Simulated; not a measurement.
# HfTi: what a guessed cell relaxes into, part 2 of 3

Where does this trial cell of HfTi go when cell and atoms are let free?

DFT PBE, scalar-relativistic, plane waves, PAW. The steps go on from the part before.

## (3) Rough relaxation on the coarse mesh

input.yaml

```yaml
crystal:
  lattice:
    - [2.65330869, 0.0, 0.0]
    - [-1.32665434, 2.29783273, 0.0]
    - [0.0, 0.0, 5.99564446]
  atoms:
    - { symbol: Hf, position: [0.0, 0.0, 0.84463917] }
    - { symbol: Ti, position: [0.0, 0.0, 0.18119714] }
basis:
  ecutwfc: 420
kpoints:
  mp_grid: { grid: [6, 6, 4] }
hamiltonian:
  xc: pbe
scf:
  occupations: { method: gaussian, width: 0.1 }
  lower_state_search: "off"
output:
  forces: true
  stress: true
  eigenvalues: true
relax:
  adjacent_minimum: "off"
  f_tol: 0.04
  max_steps: 70
  cell: { stress_tol: 0.4 }
```

Run with:

```
$ dft run input.yaml --threads 1 --pin off --max-ram 2560MiB --backend cpu --events-out ev --progress --plain --runs-dir out
```

What it wrote:

```text
Warning: RAYON_NUM_THREADS=1 ignored (pool sized by the plan → 1); use --threads N
Engine: dft, aarch64-unknown-linux-gnu
Pseudopotentials: kind: paw
Pseudopotential: Hf, paw, valence charge 26, recommended cutoff 420 eV (normal), Hf.paw
Pseudopotential: Ti, paw, valence charge 12, recommended cutoff 420 eV (normal), Ti.paw
Functional definition: PBE
  parameter kappa = 0.804
  parameter beta = 0.06672455060314922
  exchange = pbe_x(kappa = kappa, mu = beta*pi^2/3)
  correlation = pbe_c(beta = beta)
Crystal: 2 atoms, lattice volume = 36.555 Å³
Basis set: ecut = 420 eV, 735 PW (Γ), exchange–correlation on 36×36×90 points (8 copies of the dense FFT grid, shifted against one another)
Bands: 23, of which v1, the nominal top of the filled ones, is band 19 counted from 1 (18 counted from 0)
Symmetry: 12 space group operations
Space group: P6mm (ITA 183), of the structure as read, at distance tolerance 3.3e-5 Å
k-points: 21 of 144 (time reversal used)
Non-local potential: Hf, projectors of the file, l = 0: 3, l = 1: 2, l = 2: 2, l = 3: 3
Non-local potential: Ti, projectors of the file, l = 0: 3, l = 1: 2, l = 2: 3, l = 3: 1
PAW form: soft (Blöchl's): semilocal exchange-correlation on the pseudo side does not see the compensation charge
PAW one-centre angular grid: Hf, 590 points (default); XC on 64 Gauss nodes
PAW one-centre angular grid: Ti, 590 points (default); XC on 64 Gauss nodes
Initial density: superposition of atomic densities (neutral atoms: chi_scale 0, normalization atom), corrected by the library's trained network
Initial wavefunctions: pseudopotential atomic-orbital guess
Functional: x = pbe(κ = 0.804, μ = 0.2195149727645171), c = pbe(β = 0.06672455060314922)
SCF iter   1: F=—  HF=-18215.544841 eV  |F-HF|=—  |Δ(HF+E_count)|=         —  Δρ=3.53e-2  dr2=2.67e0  ethr=1.77e-3  ⟨swp⟩=5.5  Hψ=1860  notcnv=0
preconditioner: auto → LDOS  [metal: Δε(μ)=0.036 eV  Ē_g=17.541 eV  σ=0.100 eV  W_gap=0.20  n_scr=10 (ndim 8)  ℏωp=35.8 eV  f_vac=0.078  D(μ)=5.67/eV (n_scr^D=94)  β→1.0]
SCF iter   2: F=—  HF=-18215.358659 eV  |F-HF|=—  |Δ(HF+E_count)|=   1.86e-1  Δρ=2.98e-2  dr2=6.45e-1  ethr=1.77e-3  ⟨swp⟩=2.0  Hψ=769  notcnv=0  defer=2
SCF iter   3: F=—  HF=-18215.356611 eV  |F-HF|=—  |Δ(HF+E_count)|=   2.05e-3  Δρ=1.54e-2  dr2=2.98e-1  ethr=1.70e-3  ⟨swp⟩=2.0  Hψ=620  notcnv=0  defer=2
SCF iter   4: F=—  HF=-18215.325491 eV  |F-HF|=—  |Δ(HF+E_count)|=   3.11e-2  Δρ=5.36e-3  dr2=2.53e-2  ethr=7.84e-4  ⟨swp⟩=2.4  Hψ=687  notcnv=0  defer=3
SCF iter   5: F=—  HF=-18215.323163 eV  |F-HF|=—  |Δ(HF+E_count)|=   2.33e-3  Δρ=2.63e-3  dr2=4.62e-3  ethr=6.65e-5  ⟨swp⟩=2.2  Hψ=918  notcnv=0  defer=2
SCF iter   6: F=—  HF=-18215.322526 eV  |F-HF|=—  |Δ(HF+E_count)|=   6.37e-4  Δρ=8.24e-4  dr2=1.39e-4  ethr=1.22e-5  ⟨swp⟩=2.0  Hψ=714  notcnv=0  defer=2
SCF iter   7: F=—  HF=-18215.322596 eV  |F-HF|=—  |Δ(HF+E_count)|=   6.98e-5  Δρ=3.19e-4  dr2=3.80e-5  ethr=3.66e-7  ⟨swp⟩=2.2  Hψ=861  notcnv=0  defer=2
SCF iter   8: F=—  HF=-18215.322506 eV  |F-HF|=—  |Δ(HF+E_count)|=   8.98e-5  Δρ=1.22e-4  dr2=2.87e-6  ethr=9.99e-8  ⟨swp⟩=2.3  Hψ=808  notcnv=0  defer=2
SCF iter   9: F=—  HF=-18215.322511 eV  |F-HF|=—  |Δ(HF+E_count)|=   4.68e-6  Δρ=3.66e-5  dr2=6.59e-7  ethr=7.55e-9  ⟨swp⟩=2.5  Hψ=806  notcnv=0  defer=2
SCF iter  10: F=-18215.322511 eV  HF=-18215.322511 eV  |F-HF|=4.95e-10  |Δ(HF+E_count)|=   1.97e-8  Δρ=8.09e-6  dr2=1.58e-8  ethr=2.63e-10  ⟨swp⟩=5.0  Hψ=2539  notcnv=0
SCF 1 converged in 10 iterations: F = -18215.322511 eV  dr2 = 1.58e-8
relax step   1: F+E_penalty+E_count = -18215.32251065 eV  Δ(F+E_penalty+E_count) = +0.000e0 eV  max|allowed force component| = 9.796e0 eV/Å  Δτ_max = 0.0000 Å  P = +53.730 GPa  Ω = 36.555 Å³  (10 SCF iters, dr2 threshold 1.00e-7 eV, accepted)
Crystal: 2 atoms, lattice volume = 40.609 Å³
Basis set: ecut = 420 eV, 801 PW (Γ), exchange–correlation on 36×36×90 points (8 copies of the dense FFT grid, shifted against one another)
Initial density: handed on by an earlier stage of this run
Initial wavefunctions: those handed on with the density
SCF iter   1: F=—  HF=-18219.397783 eV  |F-HF|=—  |Δ(HF+E_count)|=         —  Δρ=4.25e-2  dr2=3.66e0  ethr=3.10e-3  ⟨swp⟩=7.0  Hψ=2268  notcnv=0
preconditioner: auto → Kerker (q_TF=auto, 2.698 Å⁻¹)  [metal: Δε(μ)=0.088 eV  Ē_g=17.677 eV  σ=0.100 eV  W_gap=0.44  n_scr=10 (ndim 8)  ℏωp=34.0 eV  f_vac=0.000  D(μ)=1.61/eV (n_scr^D=10)]
SCF iter   2: F=—  HF=-18219.035528 eV  |F-HF|=—  |Δ(HF+E_count)|=   3.62e-1  Δρ=2.57e-2  dr2=1.61e0  ethr=3.10e-3  ⟨swp⟩=2.0  Hψ=732  notcnv=0
preconditioner: auto → none  [insulator: Δε(μ)=0.126 eV  Ē_g=17.715 eV  σ=0.100 eV  W_gap=0.58  n_scr=10 (ndim 8)  ℏωp=34.0 eV  f_vac=0.000  D(μ)=2.22/eV (n_scr^D=24)  ε∞_Penn≈4.7]
SCF iter   3: F=—  HF=-18218.731357 eV  |F-HF|=—  |Δ(HF+E_count)|=   3.04e-1  Δρ=8.65e-3  dr2=4.65e-2  ethr=3.10e-3  ⟨swp⟩=3.0  Hψ=903  notcnv=0
SCF iter   4: F=—  HF=-18218.709246 eV  |F-HF|=—  |Δ(HF+E_count)|=   2.21e-2  Δρ=2.92e-3  dr2=2.35e-3  ethr=1.22e-4  ⟨swp⟩=2.0  Hψ=1094  notcnv=0
SCF iter   5: F=—  HF=-18218.709017 eV  |F-HF|=—  |Δ(HF+E_count)|=   2.28e-4  Δρ=9.06e-4  dr2=4.65e-4  ethr=6.17e-6  ⟨swp⟩=2.0  Hψ=859  notcnv=0
SCF iter   6: F=—  HF=-18218.708945 eV  |F-HF|=—  |Δ(HF+E_count)|=   7.25e-5  Δρ=4.26e-4  dr2=5.89e-5  ethr=1.22e-6  ⟨swp⟩=2.0  Hψ=734  notcnv=0
SCF iter   7: F=—  HF=-18218.708922 eV  |F-HF|=—  |Δ(HF+E_count)|=   2.26e-5  Δρ=1.28e-4  dr2=1.15e-5  ethr=1.55e-7  ⟨swp⟩=2.3  Hψ=834  notcnv=0
SCF iter   8: F=—  HF=-18218.708921 eV  |F-HF|=—  |Δ(HF+E_count)|=   1.02e-6  Δρ=4.29e-5  dr2=8.59e-7  ethr=3.03e-8  ⟨swp⟩=2.3  Hψ=697  notcnv=0
SCF iter   9: F=-18218.708921 eV  HF=-18218.708921 eV  |F-HF|=2.40e-8  |Δ(HF+E_count)|=   1.02e-7  Δρ=8.27e-6  dr2=2.16e-8  ethr=5.26e-10  ⟨swp⟩=5.7  Hψ=2339  notcnv=0
SCF 2 converged in 9 iterations: F = -18218.708921 eV  dr2 = 2.16e-8
relax step   2: F+E_penalty+E_count = -18218.70892102 eV  Δ(F+E_penalty+E_count) = -3.386e0 eV  max|allowed force component| = 4.218e0 eV/Å  Δτ_max = 0.1854 Å  P = +16.476 GPa  Ω = 40.609 Å³  energy of the carried Pulay correction = -3.767e-3 eV  (9 SCF iters, dr2 threshold 2.00e-7 eV, accepted)
Crystal: 2 atoms, lattice volume = 40.038 Å³
Basis set: ecut = 420 eV, 799 PW (Γ), exchange–correlation on 36×36×90 points (8 copies of the dense FFT grid, shifted against one another)
iter 1 solved again at ethr=1.94e-3 eV; its pass at ethr=3.10e-3 eV (dr2=7.35e-1 eV) is discarded
SCF iter   1: F=—  HF=-18219.895344 eV  |F-HF|=—  |Δ(HF+E_count)|=         —  Δρ=2.45e-2  dr2=7.37e-1  ethr=1.94e-3  ⟨swp⟩=1.0  Hψ=3049  notcnv=0
preconditioner: auto → none  [insulator: Δε(μ)=0.126 eV  Ē_g=17.719 eV  σ=0.100 eV  W_gap=0.63  n_scr=10 (ndim 8)  ℏωp=34.2 eV  f_vac=0.000  D(μ)=2.15/eV (n_scr^D=22)  ε∞_Penn≈4.7]
SCF iter   2: F=—  HF=-18219.881057 eV  |F-HF|=—  |Δ(HF+E_count)|=   1.43e-2  Δρ=1.95e-2  dr2=6.40e-1  ethr=1.94e-3  ⟨swp⟩=3.7  Hψ=977  notcnv=0
SCF iter   3: F=—  HF=-18219.745105 eV  |F-HF|=—  |Δ(HF+E_count)|=   1.36e-1  Δρ=7.85e-3  dr2=1.29e-2  ethr=1.68e-3  ⟨swp⟩=3.0  Hψ=897  notcnv=0
SCF iter   4: F=—  HF=-18219.744623 eV  |F-HF|=—  |Δ(HF+E_count)|=   4.82e-4  Δρ=1.98e-3  dr2=8.72e-4  ethr=3.40e-5  ⟨swp⟩=2.0  Hψ=927  notcnv=0
SCF iter   5: F=—  HF=-18219.744614 eV  |F-HF|=—  |Δ(HF+E_count)|=   8.59e-6  Δρ=8.96e-4  dr2=1.20e-4  ethr=2.29e-6  ⟨swp⟩=2.6  Hψ=813  notcnv=0
SCF iter   6: F=—  HF=-18219.744609 eV  |F-HF|=—  |Δ(HF+E_count)|=   5.36e-6  Δρ=2.47e-4  dr2=8.43e-5  ethr=3.17e-7  ⟨swp⟩=2.0  Hψ=841  notcnv=0
SCF iter   7: F=—  HF=-18219.744603 eV  |F-HF|=—  |Δ(HF+E_count)|=   6.33e-6  Δρ=5.84e-5  dr2=1.43e-6  ethr=2.22e-7  ⟨swp⟩=1.1  Hψ=490  notcnv=0
SCF iter   8: F=—  HF=-18219.744603 eV  |F-HF|=—  |Δ(HF+E_count)|=   1.14e-7  Δρ=2.37e-5  dr2=2.07e-7  ethr=5.26e-10  ⟨swp⟩=7.0  Hψ=2640  notcnv=0
SCF iter   9: F=-18219.744603 eV  HF=-18219.744603 eV  |F-HF|=2.86e-8  |Δ(HF+E_count)|=   2.66e-8  Δρ=9.14e-6  dr2=3.75e-8  ethr=5.26e-10  ⟨swp⟩=6.0  Hψ=2383  notcnv=0
the search or the solves at the SCF's close seem to have found levels that the self-consistency loop had missed (the run counts 1). By its estimate they hold under 1e-12 electrons; where the run keeps them, the occupations were computed again with them
SCF 3 converged in 9 iterations: F = -18219.744603 eV  dr2 = 3.75e-8
relax step   3: F+E_penalty+E_count = -18219.74460276 eV  Δ(F+E_penalty+E_count) = -1.036e0 eV  max|allowed force component| = 1.840e0 eV/Å  Δτ_max = 0.1810 Å  P = +6.660 GPa  Ω = 40.038 Å³  energy of the carried Pulay correction = -3.260e-3 eV  (9 SCF iters, dr2 threshold 2.00e-7 eV, accepted)
Crystal: 2 atoms, lattice volume = 42.775 Å³
Basis set: ecut = 420 eV, 835 PW (Γ), exchange–correlation on 36×36×90 points (8 copies of the dense FFT grid, shifted against one another)
iter 1 solved again at ethr=1.07e-3 eV; its pass at ethr=3.10e-3 eV (dr2=4.06e-1 eV) is discarded
SCF iter   1: F=—  HF=-18220.010791 eV  |F-HF|=—  |Δ(HF+E_count)|=         —  Δρ=1.73e-2  dr2=4.10e-1  ethr=1.07e-3  ⟨swp⟩=1.1  Hψ=3105  notcnv=0
preconditioner: auto → none  [insulator: Δε(μ)=0.190 eV  Ē_g=17.666 eV  σ=0.100 eV  W_gap=0.76  n_scr=10 (ndim 8)  ℏωp=33.1 eV  f_vac=0.000  D(μ)=2.34/eV (n_scr^D=22)  ε∞_Penn≈4.5]
SCF iter   2: F=—  HF=-18219.980538 eV  |F-HF|=—  |Δ(HF+E_count)|=   3.03e-2  Δρ=9.23e-3  dr2=1.59e-1  ethr=1.07e-3  ⟨swp⟩=3.3  Hψ=959  notcnv=0
SCF iter   3: F=—  HF=-18219.948538 eV  |F-HF|=—  |Δ(HF+E_count)|=   3.20e-2  Δρ=3.85e-3  dr2=1.05e-2  ethr=4.19e-4  ⟨swp⟩=3.0  Hψ=909  notcnv=0
SCF iter   4: F=—  HF=-18219.947134 eV  |F-HF|=—  |Δ(HF+E_count)|=   1.40e-3  Δρ=1.77e-3  dr2=8.53e-4  ethr=2.77e-5  ⟨swp⟩=2.0  Hψ=842  notcnv=0
SCF iter   5: F=—  HF=-18219.947212 eV  |F-HF|=—  |Δ(HF+E_count)|=   7.88e-5  Δρ=3.43e-4  dr2=4.24e-5  ethr=2.24e-6  ⟨swp⟩=2.4  Hψ=754  notcnv=0
SCF iter   6: F=—  HF=-18219.947182 eV  |F-HF|=—  |Δ(HF+E_count)|=   2.99e-5  Δρ=1.15e-4  dr2=4.53e-6  ethr=1.11e-7  ⟨swp⟩=2.0  Hψ=836  notcnv=0
SCF iter   7: F=—  HF=-18219.947183 eV  |F-HF|=—  |Δ(HF+E_count)|=   1.73e-7  Δρ=3.92e-5  dr2=3.08e-7  ethr=1.19e-8  ⟨swp⟩=2.0  Hψ=824  notcnv=0
SCF iter   8: F=-18219.947183 eV  HF=-18219.947183 eV  |F-HF|=7.07e-9  |Δ(HF+E_count)|=   4.49e-8  Δρ=8.01e-6  dr2=2.11e-8  ethr=5.26e-10  ⟨swp⟩=6.9  Hψ=2503  notcnv=0
SCF 4 converged in 8 iterations: F = -18219.947183 eV  dr2 = 2.11e-8
relax step   4: F+E_penalty+E_count = -18219.94718268 eV  Δ(F+E_penalty+E_count) = -2.026e-1 eV  max|allowed force component| = 7.333e-1 eV/Å  Δτ_max = 0.0762 Å  P = -2.383 GPa  Ω = 42.775 Å³  energy of the carried Pulay correction = -5.622e-3 eV  (8 SCF iters, dr2 threshold 2.00e-7 eV, accepted)
Crystal: 2 atoms, lattice volume = 40.947 Å³
iter 1 solved again at ethr=2.76e-4 eV; its pass at ethr=3.10e-3 eV (dr2=1.05e-1 eV) is discarded
SCF iter   1: F=—  HF=-18220.002545 eV  |F-HF|=—  |Δ(HF+E_count)|=         —  Δρ=8.86e-3  dr2=1.07e-1  ethr=2.76e-4  ⟨swp⟩=2.0  Hψ=3050  notcnv=0
preconditioner: auto → Kerker (q_TF=auto, 2.695 Å⁻¹)  [metal: Δε(μ)=0.060 eV  Ē_g=17.782 eV  σ=0.100 eV  W_gap=0.30  n_scr=10 (ndim 8)  ℏωp=33.8 eV  f_vac=0.000  D(μ)=2.49/eV (n_scr^D=22)]
SCF iter   2: F=—  HF=-18219.993802 eV  |F-HF|=—  |Δ(HF+E_count)|=   8.74e-3  Δρ=5.15e-3  dr2=4.33e-2  ethr=2.76e-4  ⟨swp⟩=1.5  Hψ=541  notcnv=0
SCF iter   3: F=—  HF=-18219.986882 eV  |F-HF|=—  |Δ(HF+E_count)|=   6.92e-3  Δρ=1.01e-3  dr2=1.86e-3  ethr=1.14e-4  ⟨swp⟩=2.0  Hψ=756  notcnv=0
SCF iter   4: F=—  HF=-18219.986940 eV  |F-HF|=—  |Δ(HF+E_count)|=   5.86e-5  Δρ=7.84e-4  dr2=3.00e-4  ethr=4.88e-6  ⟨swp⟩=2.0  Hψ=873  notcnv=0
SCF iter   5: F=—  HF=-18219.986673 eV  |F-HF|=—  |Δ(HF+E_count)|=   2.68e-4  Δρ=3.37e-4  dr2=6.24e-5  ethr=7.90e-7  ⟨swp⟩=3.1  Hψ=1109  notcnv=0
SCF iter   6: F=—  HF=-18219.986613 eV  |F-HF|=—  |Δ(HF+E_count)|=   5.98e-5  Δρ=1.09e-4  dr2=3.57e-6  ethr=1.64e-7  ⟨swp⟩=2.0  Hψ=796  notcnv=0
SCF iter   7: F=—  HF=-18219.986613 eV  |F-HF|=—  |Δ(HF+E_count)|=   2.28e-7  Δρ=4.66e-5  dr2=6.07e-7  ethr=9.40e-9  ⟨swp⟩=2.0  Hψ=859  notcnv=0
SCF iter   8: F=-18219.986613 eV  HF=-18219.986613 eV  |F-HF|=2.05e-9  |Δ(HF+E_count)|=   3.07e-8  Δρ=8.59e-6  dr2=2.25e-8  ethr=5.26e-10  ⟨swp⟩=6.8  Hψ=2534  notcnv=0
SCF 5 converged in 8 iterations: F = -18219.986613 eV  dr2 = 2.25e-8
relax step   5: F+E_penalty+E_count = -18219.98661251 eV  Δ(F+E_penalty+E_count) = -3.943e-2 eV  max|allowed force component| = 1.085e-1 eV/Å  Δτ_max = 0.0536 Å  P = +1.379 GPa  Ω = 40.947 Å³  energy of the carried Pulay correction = -4.063e-3 eV  (8 SCF iters, dr2 threshold 2.00e-7 eV, accepted)
Crystal: 2 atoms, lattice volume = 41.709 Å³
iter 1 solved again at ethr=3.62e-5 eV; its pass at ethr=3.10e-3 eV (dr2=1.38e-2 eV) is discarded
SCF iter   1: F=—  HF=-18220.003355 eV  |F-HF|=—  |Δ(HF+E_count)|=         —  Δρ=5.14e-3  dr2=1.41e-2  ethr=3.62e-5  ⟨swp⟩=1.9  Hψ=3064  notcnv=0
preconditioner: auto → Kerker (q_TF=auto, 2.686 Å⁻¹)  [metal: Δε(μ)=0.039 eV  Ē_g=17.768 eV  σ=0.100 eV  W_gap=0.21  n_scr=10 (ndim 8)  ℏωp=33.5 eV  f_vac=0.000  D(μ)=3.43/eV (n_scr^D=36)]
SCF iter   2: F=—  HF=-18220.000964 eV  |F-HF|=—  |Δ(HF+E_count)|=   2.39e-3  Δρ=2.84e-3  dr2=4.91e-3  ethr=3.62e-5  ⟨swp⟩=1.1  Hψ=486  notcnv=0
SCF iter   3: F=—  HF=-18219.999767 eV  |F-HF|=—  |Δ(HF+E_count)|=   1.20e-3  Δρ=4.84e-4  dr2=1.79e-4  ethr=1.29e-5  ⟨swp⟩=2.1  Hψ=698  notcnv=0
SCF iter   4: F=—  HF=-18219.999720 eV  |F-HF|=—  |Δ(HF+E_count)|=   4.67e-5  Δρ=3.06e-4  dr2=5.11e-5  ethr=4.70e-7  ⟨swp⟩=2.0  Hψ=882  notcnv=0
SCF iter   5: F=—  HF=-18219.999681 eV  |F-HF|=—  |Δ(HF+E_count)|=   3.84e-5  Δρ=1.08e-4  dr2=8.62e-6  ethr=1.34e-7  ⟨swp⟩=2.0  Hψ=872  notcnv=0
SCF iter   6: F=—  HF=-18219.999680 eV  |F-HF|=—  |Δ(HF+E_count)|=   1.35e-6  Δρ=2.34e-5  dr2=5.21e-7  ethr=2.27e-8  ⟨swp⟩=2.1  Hψ=616  notcnv=0
SCF iter   7: F=-18219.999680 eV  HF=-18219.999680 eV  |F-HF|=6.79e-8  |Δ(HF+E_count)|=   6.59e-8  Δρ=9.14e-6  dr2=5.56e-8  ethr=5.26e-10  ⟨swp⟩=7.0  Hψ=2569  notcnv=0
SCF 6 converged in 7 iterations: F = -18219.999680 eV  dr2 = 5.56e-8
relax step   6: F+E_penalty+E_count = -18219.99967994 eV  Δ(F+E_penalty+E_count) = -1.307e-2 eV  max|allowed force component| = 5.789e-3 eV/Å  Δτ_max = 0.0067 Å  P = +0.032 GPa  Ω = 41.709 Å³  energy of the carried Pulay correction = -4.722e-3 eV  (7 SCF iters, dr2 threshold 2.00e-7 eV, accepted)
Basis set: ecut = 420 eV, 799 PW (Γ), exchange–correlation on 40×40×80 points (8 copies of the dense FFT grid, shifted against one another)
Initial wavefunctions: pseudopotential atomic-orbital guess (no wavefunctions were taken with the density)
iter 1 solved again at ethr=2.36e-8 eV; its pass at ethr=3.10e-3 eV (dr2=8.96e-6 eV) is discarded
SCF iter   1: F=—  HF=-18220.003378 eV  |F-HF|=—  |Δ(HF+E_count)|=         —  Δρ=4.64e-4  dr2=7.20e-6  ethr=2.36e-8  ⟨swp⟩=3.3  Hψ=3200  notcnv=0
preconditioner: auto → Kerker (q_TF=auto, 2.686 Å⁻¹)  [metal: Δε(μ)=0.036 eV  Ē_g=17.742 eV  σ=0.100 eV  W_gap=0.20  n_scr=10 (ndim 8)  ℏωp=33.5 eV  f_vac=0.000  D(μ)=3.21/eV (n_scr^D=36)]
SCF iter   2: F=—  HF=-18220.003461 eV  |F-HF|=—  |Δ(HF+E_count)|=   8.34e-5  Δρ=2.51e-4  dr2=3.48e-6  ethr=1.89e-8  ⟨swp⟩=2.1  Hψ=882  notcnv=0
SCF iter   3: F=—  HF=-18220.003489 eV  |F-HF|=—  |Δ(HF+E_count)|=   2.76e-5  Δρ=8.30e-5  dr2=9.00e-7  ethr=9.15e-9  ⟨swp⟩=2.0  Hψ=876  notcnv=0
SCF iter   4: F=—  HF=-18220.003491 eV  |F-HF|=—  |Δ(HF+E_count)|=   2.69e-6  Δρ=1.68e-5  dr2=9.39e-8  ethr=2.37e-9  ⟨swp⟩=2.1  Hψ=719  notcnv=0
SCF iter   5: F=—  HF=-18220.003491 eV  |F-HF|=—  |Δ(HF+E_count)|=   1.26e-8  Δρ=3.53e-6  dr2=6.33e-9  ethr=2.47e-10  ⟨swp⟩=2.0  Hψ=883  notcnv=0
SCF iter   6: F=-18220.003491 eV  HF=-18220.003491 eV  |F-HF|=1.13e-10  |Δ(HF+E_count)|=   1.96e-9  Δρ=1.03e-6  dr2=3.34e-10  ethr=3.37e-12  ⟨swp⟩=4.9  Hψ=1968  notcnv=0
SCF 7 converged in 6 iterations: F = -18220.003491 eV  dr2 = 3.34e-10
relax step   7: F+E_penalty+E_count = -18220.00349125 eV  Δ(F+E_penalty+E_count) = -3.811e-3 eV  max|allowed force component| = 5.984e-3 eV/Å  Δτ_max = 0.0000 Å  P = +0.109 GPa  Ω = 41.709 Å³  stress off target by 3.06e-1 GPa  SCF on the basis re-selected at this cell (its energy is not comparable with the rows above)  (6 SCF iters)
basis re-selected at this cell: Δ(F+E_penalty+E_count) = -3.811e-3 eV, ΔP = +0.077 GPa vs the last step (what re-selecting the basis moved, of the pressure what is left beyond the Pulay correction that the steps carried, after the strain that the cell walked since its last selection, with what the two solves' SCF thresholds leave and, on support functions, any second-order correction that the steps lacked; it is no measure of the basis error at this ecutwfc). The dense FFT grid was sized anew with the basis: this SCF ran on 20×20×40 points, the steps before it on 18×18×45, so part of this shift can come from that change (see relax.cell in the input reference). This SCF's stress stands 3.06e-1 GPa from its target on what of the cell is left free (relax.cell.stress_tol is 4.00e-1 GPa) and its largest allowed force component is 5.98e-3 eV/Å (relax.f_tol is 4.00e-2 eV/Å): within both
SCF converged after 6 iterations
Free energy (F): -18220.003491 eV
Harris-Foulkes:  -18220.003491 eV  (|F-HF|=1.13e-10)
Internal energy: -18219.987431 eV  (E = F + TS)
E sigma→0 (E₀):  -18219.995461 eV
Entropy (-TS):   -0.016060 eV (-8.030 meV/atom)
Fermi energy:    15.722222 eV
--- Per-component energies (eV) ---
  E_band       = -186.712562
  E_kinetic    = 699.157992
  E_local      = -7007.101154  (includes V_loc(G=0)·N_el)
  E_nonlocal   = -1234.898139
  E_hartree    = 3248.215244
  E_xc         = -397.843866
  E_vxc        = -388.460018  (∫ρ·V_xc dr)
  E_paw        = -7976.674065  (= ΣΔE_a)
  E_vpaw       = 1248.159116  (= ΣTr[D̂ρ^β])
  E_aug_tail   = 0.000107  (compensation charges beyond the density's cutoff)
  E_ewald      = -5550.843550
  E_smearing   = -0.016060  (= −TS)
  E_closure    = -0.000000  (closes the sum)
  Σ components = -18220.003491   (vs F -18220.003491, Δ=0.00e0)
--- Forces (eV/Å), atoms counted from 1 ---
  atom   1  Hf    -0.00000000    -0.00000000    -0.00598238
  atom   2  Ti     0.00000000     0.00000000     0.00598581
  max |Σ_I F_I| component: 3.43e-6 eV/Å
--- Stress (GPa, compression-positive) ---
        0.010129       0.000000      -0.000000
        0.000000       0.010129       0.000000
       -0.000000       0.000000       0.305709
  P = ⅓ Tr σ = 0.1087 GPa (1.087 kbar)
--- Band table (eV; the first three rows and the last of 21) ---
  k-point 0: bands = ["-45.6874", "-40.9328", "-17.2889", "-16.8804", "-16.8804", "-14.4575", "-13.6942", "-13.6942", "4.3314", "4.3833", "4.4022", "4.4022", "4.4507", "4.4507", "4.5137", "9.4043", "12.7854", "14.5165", "15.3043", "16.9037", "16.9037", "17.9869", "17.9869"]
  k-point 1: bands = ["-45.6874", "-40.9329", "-17.2722", "-16.8803", "-16.8803", "-14.4820", "-13.6943", "-13.6943", "4.3314", "4.3822", "4.4022", "4.4022", "4.4505", "4.4505", "4.5137", "9.7079", "12.2296", "14.6232", "15.4951", "16.9282", "16.9282", "17.9541", "17.9541"]
  k-point 2: bands = ["-45.6873", "-40.9331", "-17.2553", "-16.8802", "-16.8802", "-14.5067", "-13.6945", "-13.6945", "4.3314", "4.3811", "4.4022", "4.4022", "4.4503", "4.4503", "4.5137", "10.1723", "11.5551", "14.9158", "15.4257", "16.9543", "16.9543", "17.9198", "17.9198"]
  k-point 20: bands = ["-45.5456", "-40.8400", "-17.2362", "-17.2362", "-17.1673", "-14.6548", "-14.6548", "-14.2618", "4.3694", "4.4007", "4.4007", "4.4202", "4.4202", "4.4368", "4.4706", "14.9688", "14.9688", "15.3246", "15.3246", "17.1531", "17.4423", "17.4423", "17.4732"]
--- Relaxed structure (6 steps of the walk, 6 accepted, 1 SCFs on fresh bases) ---
  F+E_penalty+E_count = -18220.00349125 eV   max|allowed force component| = 5.984e-3 eV/Å   (the final SCF, on the basis selected at the relaxed cell)
  cell:  # Å, volume = 41.7086 Å³
    - [2.8991735637599074, -3.154247817529185e-9, 4.154002485129762e-18]
    - [-1.4495867791482948, 2.5107579577734676, -2.3409250498198377e-18]
    - [9.386741194729986e-18, -6.886460079395276e-19, 5.729894924140984]
  atoms:
    - { symbol: Hf, position: [-1.0242514008578006e-17, -1.2867599940896533e-26, 0.7629850241433476] }
    - { symbol: Ti, position: [1.0242514008578004e-17, 1.2867599916822408e-26, 0.262851285856652] }
```

Wall time 15 s (1 thread of Arm Neoverse V2, shared host); peak memory 0.33 GiB.

Step by step:

| step | energy from step 1 (eV/cell) | largest force component (eV/Å) | pressure (GPa) | volume (Å³) |
| --- | --- | --- | --- | --- |
| 1 | 0.0000 | 9.7961 | 53.73 | 36.55 |
| 2 | -3.3864 | 4.2184 | 16.48 | 40.61 |
| 3 | -4.4221 | 1.8399 | 6.66 | 40.04 |
| 4 | -4.6247 | 0.7333 | -2.38 | 42.77 |
| 5 | -4.6641 | 0.1085 | 1.38 | 40.95 |
| 6 | -4.6772 | 0.0058 | 0.03 | 41.71 |
| 7 | -4.6810 | 0.0060 | 0.11 | 41.71 |

Step 1 is the start. Step 7 repeats the geometry before it on a plane-wave basis chosen anew for that cell, so its energy need not be comparable with the rows above.

|  | before | after | change |
| --- | --- | --- | --- |
| a (Å) | 2.653 | 2.899 | +9.3 % |
| b (Å) | 2.653 | 2.899 | +9.3 % |
| c (Å) | 5.996 | 5.730 | -4.4 % |
| volume (Å³/atom) | 18.28 | 20.85 | +14.1 % |
| shortest distance (Å) | 2.018 | 2.864 | +41.9 % |
| space group (0.01 Å) | P6mm | P6/mmm | changed |

The run keeps the 12 symmetry operations of the start, so it could not have lowered the symmetry.

[end of part 2 of 3]
